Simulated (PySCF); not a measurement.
# C2H2BCl2N: core binding energies at several levels of theory

Aim: compute the core binding energies of C2H2BCl2N (`N#CCB(Cl)Cl`) at several levels, and see how far they spread and what each costs.

The runs use PySCF 2.14.0, with density-fitted response routines of our own; the level of theory stands in each step. All values are computed, except where a source is named. Atoms are numbered from 0 throughout.

## (1) The starting structure

8 atoms, charge 0, multiplicity 1; geometry from: PBE0-D3(BJ)/def2-SVP.

Bonds of the start (Å): N0–C1 1.16, C1–C2 1.45, C2–B3 1.58, B3–Cl4 1.75, B3–Cl5 1.74, C2–H6 1.10, C2–H7 1.10.

## (2) Core holes by ΔSCF: SCAN, X2C

The job: settings as JSON, then the geometry in Å.

```
{"job": {"kind": "xps"}, "charge": 0, "multiplicity": 1}
N     -0.425302     2.242706     0.077036
C      0.107050     1.357143    -0.443097
C      0.776426     0.246167    -1.092968
B      2.162807    -0.197536    -0.479038
Cl     2.993330    -1.536220    -1.234059
Cl     2.870045     0.586741     0.898537
H      0.112863    -0.637347    -1.093536
H      0.937923     0.481476    -2.160054
```

With the program's defaults for keys left out, this is: delta-SCF UKS SCAN, pcX-2 on the ionised atom, pcseg-1 elsewhere, spin-free X2C.

Launch:

```sh
OMP_NUM_THREADS=1 python probes_run.py task.json out
```

This one command runs all jobs of the session in turn.

The program printed:

```text
ground state, core basis on atom 0 (N), 133 functions
  cycle   1  E = -1079.98983739  |g| = 4.89e-01
  cycle   2  E = -1079.74052415  |g| = 1.14e+00
  cycle   3  E = -1080.03784530  |g| = 2.41e-01
  cycle   4  E = -1080.05140948  |g| = 4.04e-02
  cycle   5  E = -1080.05170809  |g| = 2.22e-02
  cycle   6  E = -1080.05183119  |g| = 5.95e-03
  cycle   7  E = -1080.05183871  |g| = 2.46e-03
  cycle   8  E = -1080.05183887  |g| = 3.16e-04
  E(ground) = -1080.06590696 Eh
hole in N 1s of atom 0
  cycle   1  E = -1064.45709278  |g| = 1.84e+00
  cycle   2  E = -1059.08935904  |g| = 2.96e+00
  cycle   3  E = -1064.35687026  |g| = 1.08e+00
  cycle   4  E = -1064.91412697  |g| = 7.74e-01
  cycle   5  E = -1065.10115972  |g| = 3.63e-01
  cycle   6  E = -1065.15273770  |g| = 7.19e-02
  cycle   7  E = -1065.15548659  |g| = 3.87e-02
  cycle   8  E = -1065.15653298  |g| = 1.29e-02
  cycle   9  E = -1065.15667242  |g| = 9.58e-03
  cycle  10  E = -1065.15677141  |g| = 4.45e-03
  cycle  11  E = -1065.15680564  |g| = 1.83e-03
  cycle  12  E = -1065.15680931  |g| = 5.88e-04
  cycle  13  E = -1065.15681018  |g| = 3.63e-04
  E(ion) = -1065.17048548 Eh   <S^2> = 0.8136   hole on atom = 1.000   binding energy = 405.325 eV
ground state, core basis on atom 1 (C), 133 functions
  cycle   1  E = -1080.04206903  |g| = 5.77e-02
  cycle   2  E = -1080.04175984  |g| = 4.11e-02
  cycle   3  E = -1080.04123768  |g| = 6.32e-02
  cycle   4  E = -1080.04212669  |g| = 6.48e-03
  cycle   5  E = -1080.04213724  |g| = 8.03e-04
  cycle   6  E = -1080.04213695  |g| = 2.66e-04
  E(ground) = -1080.05964099 Eh
hole in C 1s of atom 1
  cycle   1  E = -1068.74841547  |g| = 1.50e+00
  cycle   2  E = -1062.30543387  |g| = 2.87e+00
  cycle   3  E = -1064.98247696  |g| = 1.82e+00
  cycle   4  E = -1068.63597362  |g| = 1.17e+00
  cycle   5  E = -1069.26803706  |g| = 1.83e-01
  cycle   6  E = -1069.27965147  |g| = 1.31e-01
  cycle   7  E = -1069.28757784  |g| = 5.07e-02
  cycle   8  E = -1069.28884273  |g| = 1.91e-02
  cycle   9  E = -1069.28903840  |g| = 1.03e-02
  cycle  10  E = -1069.28914118  |g| = 4.14e-03
  cycle  11  E = -1069.28919157  |g| = 2.91e-03
  cycle  12  E = -1069.28921568  |g| = 1.31e-03
  cycle  13  E = -1069.28921580  |g| = 6.26e-04
  cycle  14  E = -1069.28921744  |g| = 1.98e-04
  E(ion) = -1069.30487343 Eh   <S^2> = 0.8263   hole on atom = 1.000   binding energy = 292.652 eV
ground state, core basis on atom 2 (C), 133 functions
  cycle   1  E = -1080.03718208  |g| = 6.04e-02
  cycle   2  E = -1080.03650698  |g| = 5.95e-02
  cycle   3  E = -1080.03645417  |g| = 6.09e-02
  cycle   4  E = -1080.03728834  |g| = 9.57e-03
  cycle   5  E = -1080.03730946  |g| = 4.38e-04
  cycle   6  E = -1080.03730865  |g| = 2.14e-04
  E(ground) = -1080.05275989 Eh
hole in C 1s of atom 2
  cycle   1  E = -1068.72561198  |g| = 1.51e+00
  cycle   2  E = -1067.42086997  |g| = 2.20e+00
  cycle   3  E = -1068.84042910  |g| = 9.65e-01
  cycle   4  E = -1069.14100950  |g| = 5.64e-01
  cycle   5  E = -1069.27755675  |g| = 1.34e-01
  cycle   6  E = -1069.28454860  |g| = 6.40e-02
  cycle   7  E = -1069.28680171  |g| = 1.08e-02
  cycle   8  E = -1069.28688033  |g| = 4.00e-03
  cycle   9  E = -1069.28689866  |g| = 2.06e-03
  cycle  10  E = -1069.28691054  |g| = 1.21e-03
  cycle  11  E = -1069.28691428  |g| = 6.30e-04
  cycle  12  E = -1069.28691584  |g| = 3.52e-04
  E(ion) = -1069.30059386 Eh   <S^2> = 0.7688   hole on atom = 1.000   binding energy = 292.581 eV
ground state, core basis on atom 3 (B), 133 functions
  cycle   1  E = -1080.03304674  |g| = 6.52e-02
  cycle   2  E = -1080.03152396  |g| = 8.79e-02
  cycle   3  E = -1080.03360535  |g| = 2.48e-02
  cycle   4  E = -1080.03359237  |g| = 2.68e-02
  cycle   5  E = -1080.03375839  |g| = 1.02e-03
  cycle   6  E = -1080.03375853  |g| = 2.42e-04
  E(ground) = -1080.05130207 Eh
hole in B 1s of atom 3
  cycle   1  E = -1072.29608669  |g| = 1.18e+00
  cycle   2  E = -1068.63905806  |g| = 2.61e+00
  cycle   3  E = -1072.23022201  |g| = 9.89e-01
  cycle   4  E = -1072.58476828  |g| = 5.39e-01
  cycle   5  E = -1072.68878221  |g| = 2.93e-01
  cycle   6  E = -1072.70959230  |g| = 1.40e-01
  cycle   7  E = -1072.71859700  |g| = 6.01e-02
  cycle   8  E = -1072.71949311  |g| = 3.08e-02
  cycle   9  E = -1072.72019437  |g| = 2.08e-02
  cycle  10  E = -1072.71994187  |g| = 2.48e-02
  cycle  11  E = -1072.72001017  |g| = 1.26e-02
  cycle  12  E = -1072.72003755  |g| = 5.69e-03
  cycle  13  E = -1072.72005322  |g| = 3.35e-02
  cycle  14  E = -1072.72004341  |g| = 1.29e-02
  cycle  15  E = -1072.72006117  |g| = 1.31e-02
  cycle  16  E = -1072.71785931  |g| = 1.45e-01
  cycle  17  E = -1072.70665082  |g| = 2.73e-01
  cycle  18  E = -1072.69322465  |g| = 3.65e-01
  cycle  19  E = -1072.71103600  |g| = 2.33e-01
  cycle  20  E = -1072.59045100  |g| = 7.46e-01
  cycle  21  E = -1072.72005373  |g| = 6.12e-03
  cycle  22  E = -1072.72006256  |g| = 2.01e-02
  cycle  23  E = -1072.72005818  |g| = 1.21e-02
  cycle  24  E = -1072.72005340  |g| = 3.15e-03
  cycle  25  E = -1072.72005588  |g| = 3.45e-03
  cycle  26  E = -1072.72006263  |g| = 1.68e-02
  cycle  27  E = -1072.72005189  |g| = 8.23e-03
  cycle  28  E = -1072.72005494  |g| = 2.79e-03
  cycle  29  E = -1072.72005500  |g| = 2.40e-03
  cycle  30  E = -1072.72005875  |g| = 6.35e-03
  cycle  31  E = -1072.72005673  |g| = 2.19e-03
  cycle  32  E = -1072.72005470  |g| = 2.75e-03
  cycle  33  E = -1072.72005516  |g| = 3.42e-03
  cycle  34  E = -1072.72005524  |g| = 2.84e-03
  cycle  35  E = -1072.72005565  |g| = 2.91e-03
  cycle  36  E = -1072.72005440  |g| = 3.96e-03
  cycle  37  E = -1072.72005371  |g| = 4.05e-03
  cycle  38  E = -1072.72005091  |g| = 5.78e-03
  cycle  39  E = -1072.72005310  |g| = 5.06e-03
  cycle  40  E = -1072.72005402  |g| = 1.90e-03
  cycle  41  E = -1072.72005551  |g| = 6.00e-04
  cycle  42  E = -1072.72005513  |g| = 4.75e-04
  E(ion) = -1072.73300475 Eh   <S^2> = 0.8220   hole on atom = 0.990   binding energy = 199.141 eV
ground state, core basis on atom 4 (Cl), 144 functions
  cycle   1  E = -1080.22353063  |g| = 4.86e-01
  cycle   2  E = -1080.22359273  |g| = 5.63e-02
  cycle   3  E = -1080.22322493  |g| = 5.95e-02
  cycle   4  E = -1080.22389179  |g| = 1.55e-02
  cycle   5  E = -1080.22395466  |g| = 2.73e-03
  cycle   6  E = -1080.22395595  |g| = 2.06e-03
  cycle   7  E = -1080.22395678  |g| = 1.71e-04
  E(ground) = -1080.22283728 Eh
hole in Cl 1s of atom 4
  cycle   1  E = -974.98582799  |g| = 5.47e+00
  cycle   2  E = -974.06911464  |g| = 2.65e+00
  cycle   3  E = -964.80231217  |g| = 3.05e+00
  cycle   4  E = -976.10993394  |g| = 4.22e-01
  cycle   5  E = -976.00784223  |g| = 6.24e-01
  cycle   6  E = -976.20912986  |g| = 1.77e-01
  cycle   7  E = -976.21414647  |g| = 1.37e-01
  cycle   8  E = -976.22321544  |g| = 2.92e-02
  cycle   9  E = -976.22362634  |g| = 5.64e-03
  cycle  10  E = -976.22363906  |g| = 2.66e-03
  cycle  11  E = -976.22364136  |g| = 7.61e-04
  cycle  12  E = -976.22364198  |g| = 1.88e-04
  E(ion) = -976.23113998 Eh   <S^2> = 0.7521   hole on atom = 1.000   binding energy = 2829.758 eV
hole in Cl 2p of atom 4
  cycle   1  E = -1072.12187953  |g| = 1.70e+00
  cycle   2  E = -1071.15587698  |g| = 1.80e+00
  cycle   3  E = -1072.20179498  |g| = 8.02e-01
  cycle   4  E = -1072.44881888  |g| = 5.26e-01
  cycle   5  E = -1072.53916767  |g| = 2.89e-01
  cycle   6  E = -1072.57614431  |g| = 8.28e-02
  cycle   7  E = -1072.57964661  |g| = 1.95e-02
  cycle   8  E = -1072.57986777  |g| = 3.81e-03
  cycle   9  E = -1072.57987423  |g| = 1.34e-03
  cycle  10  E = -1072.57987465  |g| = 4.56e-04
  E(ion) = -1072.58806138 Eh   <S^2> = 0.7517   hole on atom = 1.001   binding energy = 207.753 eV
  2p3/2 = 207.168 eV   2p1/2 = 208.821 eV
```

Wall time 59 s (1 thread of Arm Neoverse N1, shared host); peak memory 0.47 GiB.

The holes in one table. −ε is the ground-state orbital energy:

| hole | stands for | environment | ΔSCF (eV; 2p as the shell's mean) | −ε (eV) | ⟨S²⟩ |
| --- | --- | --- | --- | --- | --- |
| N1s on N0 | N0 | nitrile nitrogen | 405.33 | 386.2 | 0.814 |
| C1s on C1 | C1 | nitrile carbon | 292.65 | 274.9 | 0.826 |
| C1s on C2 | C2 | sp3 CH2 bonded to B, α to a nitrile | 292.58 | 275.5 | 0.769 |
| B1s on B3 | B3 | boron bonded to C, 2 Cl | 199.14 | 183.6 | 0.822 |
| Cl1s on Cl4 | Cl4, Cl5 | chlorine bonded to B | 2829.76 | 2764.6 | 0.752 |
| Cl2p on Cl4 | Cl4, Cl5 | chlorine bonded to B | 207.72 | 194.5 | 0.752 |

Each hole run stands for the others of its class of like atoms.

With the spin-orbit splitting: Cl4 2p3/2 207.17, 2p1/2 208.82 eV. The table gives each 2p level as the mean over the whole 2p shell (two parts 2p3/2, one part 2p1/2), which differs a little from the single hole in the log.

## (3) Core holes by ΔSCF: B3LYP, X2C

The job, as its differences from that of step 2:

```diff
@@ -1,2 +1,2 @@
-{"job": {"kind": "xps"}, "charge": 0, "multiplicity": 1}
+{"job": {"kind": "xps", "xc": "B3LYP"}, "charge": 0, "multiplicity": 1}
 N     -0.425302     2.242706     0.077036
```

With the program's defaults for keys left out, this is: delta-SCF UKS B3LYP, pcX-2 on the ionised atom, pcseg-1 elsewhere, spin-free X2C.

The program printed:

```text
ground state, core basis on atom 0 (N), 133 functions
  cycle   1  E = -1080.00072851  |g| = 5.31e-01
  cycle   2  E = -1079.72676417  |g| = 1.21e+00
  cycle   3  E = -1080.07052555  |g| = 1.40e-01
  cycle   4  E = -1080.07496871  |g| = 4.34e-02
  cycle   5  E = -1080.07537368  |g| = 1.53e-02
  cycle   6  E = -1080.07543794  |g| = 1.98e-03
  cycle   7  E = -1080.07543743  |g| = 7.14e-04
  cycle   8  E = -1080.07544110  |g| = 1.05e-04
  E(ground) = -1080.07556246 Eh
hole in N 1s of atom 0
  cycle   1  E = -1064.48825256  |g| = 1.85e+00
  cycle   2  E = -1061.29483447  |g| = 2.92e+00
  cycle   3  E = -1064.84221369  |g| = 7.20e-01
  cycle   4  E = -1065.00435405  |g| = 6.41e-01
  cycle   5  E = -1065.16058654  |g| = 2.00e-01
  cycle   6  E = -1065.17630454  |g| = 3.39e-02
  cycle   7  E = -1065.17687836  |g| = 1.79e-02
  cycle   8  E = -1065.17708374  |g| = 5.23e-03
  cycle   9  E = -1065.17710825  |g| = 2.71e-03
  cycle  10  E = -1065.17711837  |g| = 1.53e-03
  cycle  11  E = -1065.17712305  |g| = 3.94e-04
  E(ion) = -1065.17721093 Eh   <S^2> = 0.7749   hole on atom = 1.000   binding energy = 405.405 eV
ground state, core basis on atom 1 (C), 133 functions
  cycle   1  E = -1080.06787682  |g| = 5.46e-02
  cycle   2  E = -1080.06636589  |g| = 9.16e-02
  cycle   3  E = -1080.06802360  |g| = 2.47e-02
  cycle   4  E = -1080.06815201  |g| = 3.60e-03
  cycle   5  E = -1080.06815313  |g| = 4.59e-04
  E(ground) = -1080.06819835 Eh
hole in C 1s of atom 1
  cycle   1  E = -1068.77606140  |g| = 1.51e+00
  cycle   2  E = -1062.63143652  |g| = 2.90e+00
  cycle   3  E = -1065.28943068  |g| = 1.75e+00
  cycle   4  E = -1068.67921575  |g| = 1.16e+00
  cycle   5  E = -1069.25145025  |g| = 2.99e-01
  cycle   6  E = -1069.29023826  |g| = 1.76e-01
  cycle   7  E = -1069.30475666  |g| = 6.10e-02
  cycle   8  E = -1069.30654663  |g| = 1.57e-02
  cycle   9  E = -1069.30667654  |g| = 5.93e-03
  cycle  10  E = -1069.30670288  |g| = 2.54e-03
  cycle  11  E = -1069.30671342  |g| = 1.39e-03
  cycle  12  E = -1069.30672165  |g| = 5.09e-04
  cycle  13  E = -1069.30672201  |g| = 1.50e-04
  E(ion) = -1069.30676364 Eh   <S^2> = 0.7827   hole on atom = 1.000   binding energy = 292.834 eV
ground state, core basis on atom 2 (C), 133 functions
  cycle   1  E = -1080.06204052  |g| = 4.23e-02
  cycle   2  E = -1080.06203245  |g| = 1.54e-02
  cycle   3  E = -1080.06204733  |g| = 1.30e-02
  cycle   4  E = -1080.06208356  |g| = 2.42e-03
  cycle   5  E = -1080.06208506  |g| = 6.44e-04
  cycle   6  E = -1080.06208712  |g| = 1.10e-04
  E(ground) = -1080.06204226 Eh
hole in C 1s of atom 2
  cycle   1  E = -1068.75669468  |g| = 1.52e+00
  cycle   2  E = -1067.91603862  |g| = 1.94e+00
  cycle   3  E = -1069.06696733  |g| = 7.37e-01
  cycle   4  E = -1069.20700231  |g| = 4.85e-01
  cycle   5  E = -1069.30679581  |g| = 7.69e-02
  cycle   6  E = -1069.30917875  |g| = 3.38e-02
  cycle   7  E = -1069.30980399  |g| = 5.40e-03
  cycle   8  E = -1069.30982024  |g| = 1.41e-03
  cycle   9  E = -1069.30982194  |g| = 4.56e-04
  E(ion) = -1069.30980647 Eh   <S^2> = 0.7588   hole on atom = 1.000   binding energy = 292.583 eV
ground state, core basis on atom 3 (B), 133 functions
  cycle   1  E = -1080.05985514  |g| = 4.07e-02
  cycle   2  E = -1080.05965993  |g| = 3.79e-02
  cycle   3  E = -1080.06003312  |g| = 1.16e-02
  cycle   4  E = -1080.06006347  |g| = 5.42e-03
  cycle   5  E = -1080.06007199  |g| = 1.46e-03
  cycle   6  E = -1080.06006891  |g| = 1.01e-04
  E(ground) = -1080.06020664 Eh
hole in B 1s of atom 3
  cycle   1  E = -1072.30643849  |g| = 1.18e+00
  cycle   2  E = -1069.41678750  |g| = 2.42e+00
  cycle   3  E = -1072.45322707  |g| = 7.52e-01
  cycle   4  E = -1072.61914312  |g| = 5.13e-01
  cycle   5  E = -1072.72166318  |g| = 1.66e-01
  cycle   6  E = -1072.73559056  |g| = 5.45e-02
  cycle   7  E = -1072.73760173  |g| = 3.83e-02
  cycle   8  E = -1072.73445722  |g| = 3.84e-02
  cycle   9  E = -1072.73484355  |g| = 2.35e-02
  cycle  10  E = -1072.73481105  |g| = 1.96e-02
[... 30 cycles left out ...]
  cycle  41  E = -1072.61128868  |g| = 7.40e-01
  cycle  42  E = -1072.64571057  |g| = 6.37e-01
  cycle  43  E = -1072.73745940  |g| = 1.06e-01
  cycle  44  E = -1072.73591708  |g| = 2.19e-02
  cycle  45  E = -1072.73541232  |g| = 1.13e-02
  cycle  46  E = -1072.73670768  |g| = 4.39e-02
  cycle  47  E = -1072.73519119  |g| = 6.11e-03
  cycle  48  E = -1072.73514254  |g| = 5.57e-03
  cycle  49  E = -1072.73494461  |g| = 6.68e-03
  cycle  50  E = -1072.73505702  |g| = 5.99e-03
hole again with damping 0.5
  cycle   1  E = -1072.30643849  |g| = 1.18e+00
  cycle   2  E = -1069.41678750  |g| = 2.42e+00
  cycle   3  E = -1070.34748928  |g| = 2.03e+00
  cycle   4  E = -1069.22253294  |g| = 2.10e+00
  cycle   5  E = -1069.89172358  |g| = 2.24e+00
  cycle   6  E = -1067.83277473  |g| = 2.88e+00
  cycle   7  E = -1072.65359141  |g| = 3.88e-01
  cycle   8  E = -1072.66285069  |g| = 3.81e-01
  cycle   9  E = -1072.73690803  |g| = 1.31e-01
  cycle  10  E = -1072.60767937  |g| = 7.44e-01
[... 60 cycles left out ...]
  cycle  71  E = -1072.73508270  |g| = 1.07e-02
  cycle  72  E = -1072.73489588  |g| = 1.54e-02
  cycle  73  E = -1072.73491375  |g| = 1.58e-02
  cycle  74  E = -1072.73515965  |g| = 1.18e-02
  cycle  75  E = -1072.73515222  |g| = 1.24e-02
  cycle  76  E = -1072.73486517  |g| = 1.71e-02
  cycle  77  E = -1072.73487904  |g| = 1.67e-02
  cycle  78  E = -1072.73488319  |g| = 1.56e-02
  cycle  79  E = -1072.73489213  |g| = 1.41e-02
  cycle  80  E = -1072.73491004  |g| = 1.13e-02
hole again, all orbitals by overlap
  cycle   1  E = -1072.30643849  |g| = 1.18e+00
  cycle   2  E = -1071.34148328  |g| = 1.71e+00
  cycle   3  E = -1072.37422657  |g| = 7.94e-01
  cycle   4  E = -1072.54673019  |g| = 6.22e-01
  cycle   5  E = -1072.60952262  |g| = 5.00e-01
  cycle   6  E = -1071.77018775  |g| = 1.39e+00
  cycle   7  E = -1072.73293955  |g| = 5.27e-02
  cycle   8  E = -1072.73508974  |g| = 7.36e-02
  cycle   9  E = -1072.73437589  |g| = 2.00e-01
  cycle  10  E = -1072.73169435  |g| = 2.17e-01
[... 60 cycles left out ...]
  cycle  71  E = -1072.73461886  |g| = 3.46e-02
  cycle  72  E = -1072.73454346  |g| = 3.64e-02
  cycle  73  E = -1072.73465872  |g| = 3.03e-02
  cycle  74  E = -1072.73490962  |g| = 1.29e-02
  cycle  75  E = -1072.73510221  |g| = 3.95e-03
  cycle  76  E = -1072.73604349  |g| = 3.07e-02
  cycle  77  E = -1072.73537720  |g| = 1.56e-02
  cycle  78  E = -1072.73573203  |g| = 2.39e-02
  cycle  79  E = -1072.73883020  |g| = 1.10e-01
  cycle  80  E = -1072.72543262  |g| = 2.78e-01
  E(ion) = -1072.72556280 Eh   <S^2> = 0.7714   hole on atom = 0.614   binding energy = 199.586 eV
ground state, core basis on atom 4 (Cl), 144 functions
  cycle   1  E = -1080.24740404  |g| = 2.63e-01
  cycle   2  E = -1080.24755145  |g| = 4.02e-02
  cycle   3  E = -1080.24750907  |g| = 2.92e-02
  cycle   4  E = -1080.24758180  |g| = 2.03e-02
  cycle   5  E = -1080.24767076  |g| = 3.20e-03
  cycle   6  E = -1080.24767150  |g| = 4.34e-04
  E(ground) = -1080.24789221 Eh
hole in Cl 1s of atom 4
  cycle   1  E = -975.10292283  |g| = 5.52e+00
  cycle   2  E = -975.54899268  |g| = 2.16e+00
  cycle   3  E = -976.06532641  |g| = 7.70e-01
  cycle   4  E = -976.23905956  |g| = 4.60e-01
  cycle   5  E = -976.32020320  |g| = 2.43e-01
  cycle   6  E = -976.34449072  |g| = 5.64e-02
  cycle   7  E = -976.34611258  |g| = 1.29e-02
  cycle   8  E = -976.34619825  |g| = 3.73e-03
  cycle   9  E = -976.34620407  |g| = 3.90e-04
  E(ion) = -976.34642650 Eh   <S^2> = 0.7511   hole on atom = 1.000   binding energy = 2827.303 eV
hole in Cl 2p of atom 4
  cycle   1  E = -1072.16903534  |g| = 1.66e+00
  cycle   2  E = -1072.18109250  |g| = 1.23e+00
  cycle   3  E = -1072.56685169  |g| = 3.17e-01
  cycle   4  E = -1072.60130228  |g| = 2.29e-01
  cycle   5  E = -1072.62145152  |g| = 1.03e-01
  cycle   6  E = -1072.62621294  |g| = 2.37e-02
  cycle   7  E = -1072.62647818  |g| = 4.05e-03
  cycle   8  E = -1072.62648546  |g| = 7.02e-04
  cycle   9  E = -1072.62648538  |g| = 3.00e-04
  E(ion) = -1072.62667112 Eh   <S^2> = 0.7519   hole on atom = 1.001   binding energy = 207.384 eV
  2p3/2 = 206.744 eV   2p1/2 = 208.394 eV
```

Wall time 2.9 min (1 thread of Arm Neoverse N1, shared host); peak memory 0.57 GiB.

Diagnosis: The run did not converge. Numbers from the part that failed are no properties of the molecule.

[end of part 1 of 4]
